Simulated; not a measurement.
**CdHOF: two vibrations frozen in**

How does the energy of CdFHO, SMILES [OH][Cd][F] change over two coordinates at once? A grid of runs gives the map.

Method: RKS PBE0-D4/def2-TZVP; program: unnamed code.

## (1) Starting geometry

SMILES `[OH][Cd][F]`, 4 atoms, charge 0, spin multiplicity 1.

Atoms are counted from 1 here; the program's logs count them from 0.

Bond lengths: O1–Cd2 1.972 Å, O1–H4 0.978 Å, Cd2–F3 1.938 Å. Angles: Cd2–O1–H4 108.2°, O1–Cd2–F3 176.0°.

Geometry (Å):

```mol
CdFHO
  3D, bonds by distance, orders not assigned

  4  3  0  0  0  0  0  0  0  0999 V2000
   -0.8594    0.7276   -0.8207 O   0  0
    0.5703   -0.1933    0.1780 Cd  0  0
    2.0649   -1.0326    1.0815 F   0  0
   -1.7203    0.4379   -0.4591 H   0  0
  1  2  8  0
  1  4  8  0
  2  3  8  0
M  END
```

## (4) The grid

- normal mode 3 (542 cm⁻¹): 15 values from −0.745 to 0.745 amu½·Å
- normal mode 6 (3885 cm⁻¹): 15 values from −0.104 to 0.104 amu½·Å

Nothing else is relaxed (straight displacements along the two mass-weighted modes). Energies count from the relaxed molecule at the same level. Points are written as (first, second).

Displacement patterns for an amplitude of 1 (Å):

| atom | x1 | y1 | z1 | x2 | y2 | z2 |
| --- | --- | --- | --- | --- | --- | --- |
| O1 | -0.120 | 0.075 | -0.081 | 0.056 | 0.015 | -0.019 |
| Cd2 | -0.004 | 0.001 | -0.001 | 0.000 | 0.000 | 0.000 |
| F3 | 0.133 | -0.074 | 0.079 | 0.000 | 0.000 | 0.000 |
| H4 | -0.099 | 0.039 | -0.041 | -0.883 | -0.243 | 0.309 |

(The set-up runs are not shown.)

## (5) The run at (0.000 amu½·Å, 0.000 amu½·Å)

Input file input.yaml:

```yaml
crystal:
  periodic: [false, false, false]
  atoms:
    - { symbol: O, position_ang: [-0.855654, 0.706566, -0.796862] }
    - { symbol: Cd, position_ang: [0.572162, -0.196041, 0.181172] }
    - { symbol: F, position_ang: [2.065461, -1.026471, 1.074496] }
    - { symbol: H, position_ang: [-1.72647, 0.455646, -0.479105] }
basis:
  gaussian: { orbitals: def2-TZVP }
hamiltonian:
  xc: pbe0
  dispersion: d4
output:
  forces: true
```

Launch:

```console
> dft run input.yaml --threads 1 --pin off --max-ram 2560MiB --backend cpu --events-out ev --progress --plain --runs-dir out
```

Further runs follow: all other points of the grid.

**Question.** What will these runs give? Wanted: lowest point; highest computed point; dipole moment.

As calculated:

```
               quantity                                                                                                     value
           lowest point                                                                  (0.000 amu½·Å, 0.000 amu½·Å), 0.0 kJ/mol
 highest computed point                                              (−0.745 amu½·Å, −0.104 amu½·Å), 73.2 kJ/mol above the lowest
      dipole moment (D)  1.84 at (−0.745 amu½·Å, −0.104 amu½·Å) to 2.38 at (0.745 amu½·Å, 0.104 amu½·Å); 2.11 at the lowest point
time for the whole task                                                                           11 min on 1 thread, shared host
```

What this shows: The lowest computed point is at (0.000 amu½·Å, 0.000 amu½·Å), which is the relaxed molecule at the same level itself. It is the only kind of minimum in the scanned range. The highest computed point, (−0.745 amu½·Å, −0.104 amu½·Å), lies 73.2 kJ/mol above the lowest. Round the minimum the two coordinates are nearly uncoupled.

Hardware for the timed run behind this: one thread of Arm Neoverse V1. The machine was shared, and the program was a development build.
